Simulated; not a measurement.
# HfSiW: a trial structure relaxed, part 2 of 3

Aim: relax HfSiW from this start, KLiSe type (P4/nmm, No. 129), and see where it ends.

DFT PBE, scalar-relativistic, plane waves, PAW. Earlier steps stand in the parts before.

### Step 4. Rough relaxation on the coarse mesh (candidate A)

input.yaml

```yaml
crystal:
  lattice:
    - [3.4767203618, 0.0, 0.0]
    - [0.0, 3.4767203618, 0.0]
    - [0.0, 0.0, 8.6892774261]
  atoms:
    - { symbol: Hf, position: [0.5, 0.0, 0.6096016499] }
    - { symbol: Hf, position: [0.0, 0.5, 0.3903983501] }
    - { symbol: Si, position: [0.0, 0.0, 0.0] }
    - { symbol: Si, position: [0.5, 0.5, 0.0] }
    - { symbol: W, position: [0.5, 0.0, 0.2174122804] }
    - { symbol: W, position: [0.0, 0.5, 0.7825877196] }
basis:
  ecutwfc: 420
kpoints:
  mp_grid: { grid: [6, 6, 2] }
hamiltonian:
  xc: pbe
scf:
  occupations: { method: gaussian, width: 0.1 }
  lower_state_search: "off"
output:
  forces: true
  stress: true
  eigenvalues: true
relax:
  adjacent_minimum: "off"
  f_tol: 0.04
  max_steps: 70
  cell: { stress_tol: 0.4 }
```

Run with:

```
$ dft run input.yaml --threads 1 --pin off --max-ram 2560MiB --backend cpu --events-out ev --progress --plain --runs-dir out
```

The log of the run:

```text
Warning: RAYON_NUM_THREADS=1 ignored (pool sized by the plan → 1); use --threads N
Engine: dft, aarch64-unknown-linux-gnu
Pseudopotentials: kind: paw
Pseudopotential: Hf, paw, valence charge 26, recommended cutoff 420 eV (normal), Hf.paw
Pseudopotential: Si, paw, valence charge 4, recommended cutoff 420 eV (normal), Si.paw
Pseudopotential: W, paw, valence charge 14, recommended cutoff 420 eV (normal), W.paw
Functional definition: PBE
  parameter kappa = 0.804
  parameter beta = 0.06672455060314922
  exchange = pbe_x(kappa = kappa, mu = beta*pi^2/3)
  correlation = pbe_c(beta = beta)
Crystal: 6 atoms, lattice volume = 105.032 Å³
Basis set: ecut = 420 eV, 2049 PW (Γ), exchange–correlation on 48×48×120 points (8 copies of the dense FFT grid, shifted against one another)
Bands: 53, of which v1, the nominal top of the filled ones, is band 44 counted from 1 (43 counted from 0)
Symmetry: 16 space group operations
Space group: P4/nmm (ITA 129), of the structure as read, at distance tolerance 4.7e-5 Å
k-points: 20 of 72
Non-local potential: Hf, projectors of the file, l = 0: 3, l = 1: 2, l = 2: 2, l = 3: 3
Non-local potential: Si, projectors of the file, l = 0: 2, l = 1: 2, l = 2: 2
Non-local potential: W, projectors of the file, l = 0: 3, l = 1: 2, l = 2: 2, l = 3: 1
PAW form: soft (Blöchl's): semilocal exchange-correlation on the pseudo side does not see the compensation charge
PAW one-centre angular grid: Hf, 590 points (default); XC on 64 Gauss nodes
PAW one-centre angular grid: Si, 110 points (default); XC on 64 Gauss nodes
PAW one-centre angular grid: W, 590 points (default); XC on 64 Gauss nodes
Initial density: superposition of atomic densities (neutral atoms: chi_scale 0, normalization atom), corrected by the library's trained network
Initial wavefunctions: pseudopotential atomic-orbital guess
Functional: x = pbe(κ = 0.804, μ = 0.2195149727645171), c = pbe(β = 0.06672455060314922)
SCF iter   1: F=—  HF=-53483.717911 eV  |F-HF|=—  |Δ(HF+E_count)|=         —  Δρ=4.99e-3  dr2=9.64e-2  ethr=1.77e-3  ⟨swp⟩=6.0  Hψ=4272  notcnv=0
preconditioner: auto → Resta (q_TF=auto, 2.649 Å⁻¹)  ε∞=8.7  [insulator: Δε(μ)=0.123 eV  Ē_g=9.778 eV  σ=0.100 eV  W_gap=0.54  n_scr=30 (ndim 8)  ℏωp=27.1 eV  f_vac=0.000  D(μ)=4.74/eV (n_scr^D=46)  ε∞_Penn≈8.7]
SCF iter   2: F=—  HF=-53483.710809 eV  |F-HF|=—  |Δ(HF+E_count)|=   7.10e-3  Δρ=2.59e-3  dr2=7.57e-3  ethr=1.09e-4  ⟨swp⟩=1.1  Hψ=1221  notcnv=0
SCF iter   3: F=—  HF=-53483.710008 eV  |F-HF|=—  |Δ(HF+E_count)|=   8.01e-4  Δρ=8.66e-4  dr2=8.77e-4  ethr=8.60e-6  ⟨swp⟩=2.0  Hψ=1189  notcnv=0
SCF iter   4: F=—  HF=-53483.709972 eV  |F-HF|=—  |Δ(HF+E_count)|=   3.60e-5  Δρ=1.67e-4  dr2=2.26e-5  ethr=9.96e-7  ⟨swp⟩=2.0  Hψ=1261  notcnv=0
SCF iter   5: F=—  HF=-53483.709937 eV  |F-HF|=—  |Δ(HF+E_count)|=   3.49e-5  Δρ=2.95e-5  dr2=9.84e-7  ethr=2.57e-8  ⟨swp⟩=2.0  Hψ=1330  notcnv=0
SCF iter   6: F=-53483.709937 eV  HF=-53483.709937 eV  |F-HF|=3.06e-8  |Δ(HF+E_count)|=   4.57e-9  Δρ=5.23e-6  dr2=2.38e-8  ethr=1.14e-10  ⟨swp⟩=10.2  Hψ=4751  notcnv=0
SCF 1 converged in 6 iterations: F = -53483.709937 eV  dr2 = 2.38e-8
relax step   1: F+E_penalty+E_count = -53483.70993656 eV  Δ(F+E_penalty+E_count) = +0.000e0 eV  max|allowed force component| = 2.640e-1 eV/Å  Δτ_max = 0.0000 Å  P = +0.661 GPa  Ω = 105.032 Å³  (6 SCF iters, dr2 threshold 1.00e-7 eV, accepted)
Crystal: 6 atoms, lattice volume = 105.510 Å³
Basis set: ecut = 420 eV, 2065 PW (Γ), exchange–correlation on 48×48×120 points (8 copies of the dense FFT grid, shifted against one another)
Initial density: handed on by an earlier stage of this run
Initial wavefunctions: those handed on with the density
iter 1 solved again at ethr=2.39e-3 eV; its pass at ethr=3.10e-3 eV (dr2=2.10e0 eV) is discarded
SCF iter   1: F=—  HF=-53483.883779 eV  |F-HF|=—  |Δ(HF+E_count)|=         —  Δρ=1.75e-2  dr2=2.09e0  ethr=2.39e-3  ⟨swp⟩=1.0  Hψ=4806  notcnv=0
preconditioner: auto → Kerker (q_TF=auto, 2.647 Å⁻¹)  [metal: Δε(μ)=0.094 eV  Ē_g=9.745 eV  σ=0.100 eV  W_gap=0.42  n_scr=38 (ndim 8)  ℏωp=27.1 eV  f_vac=0.000  D(μ)=3.19/eV (n_scr^D=26)]
SCF iter   2: F=—  HF=-53483.759975 eV  |F-HF|=—  |Δ(HF+E_count)|=   1.24e-1  Δρ=8.45e-3  dr2=5.95e-1  ethr=2.37e-3  ⟨swp⟩=1.9  Hψ=1200  notcnv=0
SCF iter   3: F=—  HF=-53483.707961 eV  |F-HF|=—  |Δ(HF+E_count)|=   5.20e-2  Δρ=1.45e-3  dr2=1.82e-2  ethr=6.76e-4  ⟨swp⟩=2.4  Hψ=1253  notcnv=0  defer=6
SCF iter   4: F=—  HF=-53483.706854 eV  |F-HF|=—  |Δ(HF+E_count)|=   1.11e-3  Δρ=1.08e-3  dr2=1.28e-3  ethr=2.07e-5  ⟨swp⟩=2.0  Hψ=1584  notcnv=0  defer=8
SCF iter   5: F=—  HF=-53483.705410 eV  |F-HF|=—  |Δ(HF+E_count)|=   1.44e-3  Δρ=4.37e-4  dr2=3.62e-4  ethr=1.45e-6  ⟨swp⟩=2.0  Hψ=1854  notcnv=0  defer=8
SCF iter   6: F=—  HF=-53483.705396 eV  |F-HF|=—  |Δ(HF+E_count)|=   1.43e-5  Δρ=1.89e-4  dr2=2.01e-4  ethr=4.11e-7  ⟨swp⟩=2.0  Hψ=1243  notcnv=0  defer=8
SCF iter   7: F=—  HF=-53483.705381 eV  |F-HF|=—  |Δ(HF+E_count)|=   1.48e-5  Δρ=5.63e-5  dr2=1.58e-5  ethr=2.28e-7  ⟨swp⟩=1.1  Hψ=1036  notcnv=0  defer=8
SCF iter   8: F=-53483.705380 eV  HF=-53483.705380 eV  |F-HF|=3.84e-8  |Δ(HF+E_count)|=   1.23e-6  Δρ=9.43e-6  dr2=1.53e-7  ethr=6.82e-10  ⟨swp⟩=9.1  Hψ=4937  notcnv=0
SCF 2 converged in 8 iterations: F = -53483.705380 eV  dr2 = 1.53e-7
relax step   2: F+E_penalty+E_count = -53483.70537969 eV  Δ(F+E_penalty+E_count) = +4.557e-3 eV  max|allowed force component| = 4.074e-1 eV/Å  Δτ_max = 0.0712 Å  P = +0.742 GPa  Ω = 105.510 Å³  energy of the carried Pulay correction = -1.335e-4 eV  (8 SCF iters, dr2 threshold 6.00e-7 eV, rejected (line search))
Crystal: 6 atoms, lattice volume = 105.731 Å³
Basis set: ecut = 420 eV, 2089 PW (Γ), exchange–correlation on 48×48×120 points (8 copies of the dense FFT grid, shifted against one another)
iter 1 solved again at ethr=7.33e-4 eV; its pass at ethr=3.10e-3 eV (dr2=6.45e-1 eV) is discarded
SCF iter   1: F=—  HF=-53483.776127 eV  |F-HF|=—  |Δ(HF+E_count)|=         —  Δρ=9.83e-3  dr2=6.47e-1  ethr=7.33e-4  ⟨swp⟩=1.0  Hψ=3795  notcnv=0
preconditioner: auto → Kerker (q_TF=auto, 2.646 Å⁻¹)  [metal: Δε(μ)=0.043 eV  Ē_g=9.809 eV  σ=0.100 eV  W_gap=0.24  n_scr=38 (ndim 8)  ℏωp=27.0 eV  f_vac=0.000  D(μ)=4.80/eV (n_scr^D=46)]
SCF iter   2: F=—  HF=-53483.737311 eV  |F-HF|=—  |Δ(HF+E_count)|=   3.88e-2  Δρ=4.68e-3  dr2=1.73e-1  ethr=7.33e-4  ⟨swp⟩=2.0  Hψ=1172  notcnv=0
SCF iter   3: F=—  HF=-53483.723767 eV  |F-HF|=—  |Δ(HF+E_count)|=   1.35e-2  Δρ=8.50e-4  dr2=1.76e-3  ethr=1.96e-4  ⟨swp⟩=2.0  Hψ=1226  notcnv=0
SCF iter   4: F=—  HF=-53483.723823 eV  |F-HF|=—  |Δ(HF+E_count)|=   5.58e-5  Δρ=5.59e-4  dr2=3.18e-4  ethr=2.00e-6  ⟨swp⟩=2.0  Hψ=1915  notcnv=0
SCF iter   5: F=—  HF=-53483.723356 eV  |F-HF|=—  |Δ(HF+E_count)|=   4.67e-4  Δρ=1.42e-4  dr2=5.54e-5  ethr=3.62e-7  ⟨swp⟩=2.0  Hψ=1891  notcnv=0
SCF iter   6: F=—  HF=-53483.723358 eV  |F-HF|=—  |Δ(HF+E_count)|=   1.81e-6  Δρ=5.19e-5  dr2=5.45e-6  ethr=6.30e-8  ⟨swp⟩=2.0  Hψ=1175  notcnv=0
SCF iter   7: F=—  HF=-53483.723349 eV  |F-HF|=—  |Δ(HF+E_count)|=   9.06e-6  Δρ=1.14e-5  dr2=1.75e-7  ethr=6.20e-9  ⟨swp⟩=1.8  Hψ=1104  notcnv=0
SCF iter   8: F=—  HF=-53483.723349 eV  |F-HF|=—  |Δ(HF+E_count)|=   4.16e-9  Δρ=3.10e-6  dr2=1.24e-8  ethr=1.99e-10  ⟨swp⟩=2.0  Hψ=1589  notcnv=0
SCF iter   9: F=-53483.723349 eV  HF=-53483.723349 eV  |F-HF|=1.03e-9  |Δ(HF+E_count)|=   2.47e-9  Δρ=8.99e-7  dr2=9.69e-10  ethr=4.36e-12  ⟨swp⟩=6.0  Hψ=4143  notcnv=0
SCF 3 converged in 9 iterations: F = -53483.723349 eV  dr2 = 9.69e-10
relax step   3: F+E_penalty+E_count = -53483.72334874 eV  Δ(F+E_penalty+E_count) = -1.341e-2 eV  max|allowed force component| = 1.107e-2 eV/Å  Δτ_max = 0.0298 Å  P = -0.147 GPa  Ω = 105.731 Å³  energy of the carried Pulay correction = -1.952e-4 eV  (9 SCF iters, accepted)
Initial wavefunctions: pseudopotential atomic-orbital guess (no wavefunctions were taken with the density)
iter 1 solved again at ethr=1.41e-6 eV; its pass at ethr=3.10e-3 eV (dr2=1.24e-3 eV) is discarded
SCF iter   1: F=—  HF=-53483.723588 eV  |F-HF|=—  |Δ(HF+E_count)|=         —  Δρ=6.91e-5  dr2=1.56e-7  ethr=1.41e-6  ⟨swp⟩=2.1  Hψ=6368  notcnv=0
eigensolver tolerance schedule: the retry pair's looser diagonalisation over-reported the residual by 7945.82 of it (diagonalisation noise at an unbounded share of the residual, at the tolerance the schedule requests for it); recorded, not acted on — ethr = c·dr2/N_el stays at c = 1.0e-1
preconditioner: auto → Kerker (q_TF=auto, 2.646 Å⁻¹)  [metal: Δε(μ)=0.047 eV  Ē_g=9.774 eV  σ=0.100 eV  W_gap=0.26  n_scr=38 (ndim 8)  ℏωp=27.0 eV  f_vac=0.000  D(μ)=4.49/eV (n_scr^D=38)]
SCF iter   2: F=—  HF=-53483.723578 eV  |F-HF|=—  |Δ(HF+E_count)|=   1.01e-5  Δρ=3.53e-5  dr2=4.86e-8  ethr=1.77e-10  ⟨swp⟩=3.0  Hψ=2200  notcnv=0
SCF iter   3: F=—  HF=-53483.723580 eV  |F-HF|=—  |Δ(HF+E_count)|=   2.68e-6  Δρ=1.49e-5  dr2=7.73e-9  ethr=5.53e-11  ⟨swp⟩=2.0  Hψ=1364  notcnv=0
iter 4 did not close the SCF: its close was put off for the readings that it lacked (scf_convergence_deferred on its scf_iter line)
SCF iter   4: F=-53483.723581 eV  HF=-53483.723581 eV  |F-HF|=1.02e-10  |Δ(HF+E_count)|=   5.71e-7  Δρ=4.88e-7  dr2=1.63e-10  ethr=8.78e-12  ⟨swp⟩=2.9  Hψ=2155  notcnv=0
iter 5 did not close the SCF: its close was put off for the readings that it lacked (scf_convergence_deferred on its scf_iter line)
SCF iter   5: F=-53483.723581 eV  HF=-53483.723581 eV  |F-HF|=1.46e-11  |Δ(HF+E_count)|=  2.18e-11  Δρ=1.97e-7  dr2=3.24e-11  ethr=1.00e-12  ⟨swp⟩=1.0  Hψ=1060  notcnv=0
SCF iter   6: F=-53483.723581 eV  HF=-53483.723581 eV  |F-HF|=7.28e-12  |Δ(HF+E_count)|=  1.46e-11  Δρ=5.00e-8  dr2=4.15e-12  ethr=1.00e-12  ⟨swp⟩=2.4  Hψ=2827  notcnv=0
SCF 4 converged in 6 iterations: F = -53483.723581 eV  dr2 = 4.15e-12
relax step   4: F+E_penalty+E_count = -53483.72358099 eV  Δ(F+E_penalty+E_count) = -2.322e-4 eV  max|allowed force component| = 1.101e-2 eV/Å  Δτ_max = 0.0000 Å  P = -0.146 GPa  Ω = 105.731 Å³  stress off target by 1.46e-1 GPa  SCF on the basis re-selected at this cell (its energy is not comparable with the rows above)  (6 SCF iters)
basis re-selected at this cell: Δ(F+E_penalty+E_count) = -2.322e-4 eV, ΔP = +0.001 GPa vs the last step (what re-selecting the basis moved, of the pressure what is left beyond the Pulay correction that the steps carried, after the strain that the cell walked since its last selection, with what the two solves' SCF thresholds leave and, on support functions, any second-order correction that the steps lacked; it is no measure of the basis error at this ecutwfc). This SCF's stress stands 1.46e-1 GPa from its target on what of the cell is left free (relax.cell.stress_tol is 4.00e-1 GPa) and its largest allowed force component is 1.10e-2 eV/Å (relax.f_tol is 4.00e-2 eV/Å): within both
SCF converged after 6 iterations
Free energy (F): -53483.723581 eV
Harris-Foulkes:  -53483.723581 eV  (|F-HF|=7.28e-12)
Internal energy: -53483.701112 eV  (E = F + TS)
E sigma→0 (E₀):  -53483.712347 eV
Entropy (-TS):   -0.022469 eV (-3.745 meV/atom)
Fermi energy:    17.443691 eV
--- Per-component energies (eV) ---
  E_band       = -218.785451
  E_kinetic    = 1835.334073
  E_local      = -16002.529975  (includes V_loc(G=0)·N_el)
  E_nonlocal   = -2434.736092
  E_hartree    = 7451.198314
  E_xc         = -1246.577764
  E_vxc        = -1106.479701  (∫ρ·V_xc dr)
  E_paw        = -32007.194178  (= ΣΔE_a)
  E_vpaw       = 2587.229748  (= ΣTr[D̂ρ^β])
  E_aug_tail   = -0.000116  (compensation charges beyond the density's cutoff)
  E_ewald      = -11079.195375
  E_smearing   = -0.022469  (= −TS)
  E_closure    = 0.000000  (closes the sum)
  Σ components = -53483.723581   (vs F -53483.723581, Δ=0.00e0)
--- Forces (eV/Å), atoms counted from 1 ---
  atom   1  Hf     0.00000000     0.00000000    -0.01101100
  atom   2  Hf    -0.00000000     0.00000000     0.01101100
  atom   3  Si     0.00000000     0.00000000    -0.00000000
  atom   4  Si    -0.00000000     0.00000000     0.00000000
  atom   5  W     -0.00000000     0.00000000     0.00841889
  atom   6  W      0.00000000     0.00000000    -0.00841889
  max |Σ_I F_I| component: 8.15e-17 eV/Å
--- Stress (GPa, compression-positive) ---
       -0.145771      -0.000000       0.000000
       -0.000000      -0.145771      -0.000000
        0.000000      -0.000000      -0.146037
  P = ⅓ Tr σ = -0.1459 GPa (-1.459 kbar)
--- Band table (eV; the first three rows and the last of 20) ---
  k-point 0: bands = ["-55.6698", "-55.6697", "-43.9485", "-43.9050", "-19.9537", "-19.9537", "-19.9525", "-19.9525", "-19.9483", "-19.9407", "-12.8022", "-12.6194", "-12.6194", "-12.5214", "-12.4125", "-12.4125", "5.1828", "6.0773", "6.0847", "6.0889", "6.0931", "6.0931", "6.0972", "6.1055", "6.1055", "6.1131", "6.1280", "6.1280", "6.1296", "6.1296", "6.1318", "10.8915", "11.4294", "13.5069", "14.2481", "14.2481", "14.4579", "14.5596", "15.1367", "16.6369", "16.6881", "17.3333", "17.3333", "17.8004", "18.2106", "18.9914", "18.9914", "19.8682", "20.4338", "20.4717", "20.4717", "21.0429", "21.0429"]
  k-point 1: bands = ["-55.6698", "-55.6697", "-43.9485", "-43.9050", "-19.9534", "-19.9534", "-19.9528", "-19.9528", "-19.9500", "-19.9389", "-12.8021", "-12.6194", "-12.6194", "-12.5216", "-12.4125", "-12.4125", "5.2101", "6.0774", "6.0848", "6.0887", "6.0931", "6.0931", "6.0972", "6.1055", "6.1055", "6.1130", "6.1280", "6.1280", "6.1296", "6.1296", "6.1318", "10.1047", "13.3593", "13.5182", "13.7123", "14.0643", "14.2438", "14.2438", "14.9402", "16.3346", "17.4594", "17.4594", "17.6041", "17.9143", "18.0643", "18.3948", "19.1678", "19.1678", "19.2930", "19.2930", "20.7783", "21.7740", "21.8191"]
  k-point 2: bands = ["-55.6693", "-55.6692", "-43.9443", "-43.9067", "-19.9737", "-19.9734", "-19.9509", "-19.9499", "-19.9463", "-19.9404", "-12.7965", "-12.6938", "-12.6047", "-12.4858", "-12.4486", "-12.4254", "5.5035", "6.0817", "6.0854", "6.0862", "6.0940", "6.0973", "6.0976", "6.1037", "6.1045", "6.1124", "6.1258", "6.1264", "6.1294", "6.1310", "6.1316", "11.2548", "11.8441", "12.1031", "14.1858", "14.4273", "14.5353", "15.3201", "15.3488", "16.1447", "16.9953", "17.0295", "17.5396", "17.5521", "17.5643", "18.7917", "19.5233", "19.9207", "20.2048", "20.2138", "20.4275", "20.4553", "21.3930"]
  k-point 19: bands = ["-55.6656", "-55.6656", "-43.9163", "-43.9163", "-20.0312", "-20.0312", "-20.0293", "-20.0293", "-19.9270", "-19.9270", "-12.8082", "-12.8082", "-12.6341", "-12.6341", "-12.5077", "-12.5077", "6.0891", "6.0891", "6.0938", "6.0938", "6.0981", "6.0981", "6.1134", "6.1134", "6.1166", "6.1166", "6.1231", "6.1231", "6.1301", "6.1301", "10.0052", "10.0052", "11.0354", "11.0354", "14.2193", "14.2193", "14.9811", "14.9811", "16.6072", "16.6072", "16.7333", "16.7333", "16.8377", "16.8377", "17.8528", "17.8528", "19.8944", "19.8944", "19.9811", "19.9811", "21.7724", "21.7724", "22.1410"]
--- Relaxed structure (3 steps of the walk, 2 accepted, 1 SCFs on fresh bases) ---
  F+E_penalty+E_count = -53483.72358099 eV   max|allowed force component| = 1.101e-2 eV/Å   (the final SCF, on the basis selected at the relaxed cell)
  cell:  # Å, volume = 105.7309 Å³
    - [3.498919452176866, 0.0, 0.0]
    - [0.0, 3.498919452176866, 0.0]
    - [0.0, 0.0, 8.636423218116523]
  atoms:
    - { symbol: Hf, position: [0.5, 0.0, 0.6130287530576635] }
    - { symbol: Hf, position: [-7.212893246484433e-38, 0.5, 0.3869712469423367] }
    - { symbol: Si, position: [5.7703145971875465e-37, 0.0, 9.981977734801142e-20] }
    - { symbol: Si, position: [0.5, 0.5, 9.981977734801142e-20] }
    - { symbol: W, position: [0.5, 0.0, 0.21872447278187881] }
    - { symbol: W, position: [-7.212893246484433e-38, 0.5, 0.7812755272181213] }
```

Run time: 28 s. Hardware: 1 thread of Arm Neoverse V2, shared host; peak memory 0.43 GiB.

The steps of the relaxation:

```
step  E - E(step 1) (eV/cell)  largest force component (eV/Å)  pressure (GPa)  volume (Å³)
   1                   0.0000                          0.2640            0.66       105.03
   2                   0.0046                          0.4074            0.74       105.51
   3                  -0.0134                          0.0111           -0.15       105.73
   4                  -0.0136                          0.0110           -0.15       105.73
```

Step 1 is the start. Step 4 repeats the geometry before it on a plane-wave basis chosen anew for that cell, so its energy need not be comparable with the rows above. Step 2 was tried and not accepted.

|  | before | after | change |
| --- | --- | --- | --- |
| a (Å) | 3.477 | 3.499 | +0.6 % |
| b (Å) | 3.477 | 3.499 | +0.6 % |
| c (Å) | 8.689 | 8.636 | -0.6 % |
| volume (Å³/atom) | 17.51 | 17.62 | +0.7 % |
| shortest distance (Å) | 2.458 | 2.474 | +0.6 % |
| space group (0.01 Å) | P4/nmm | P4/nmm | same |

The run keeps the 16 symmetry operations of the start, so it could not have lowered the symmetry.

(Part 2 of 3 ends here.)
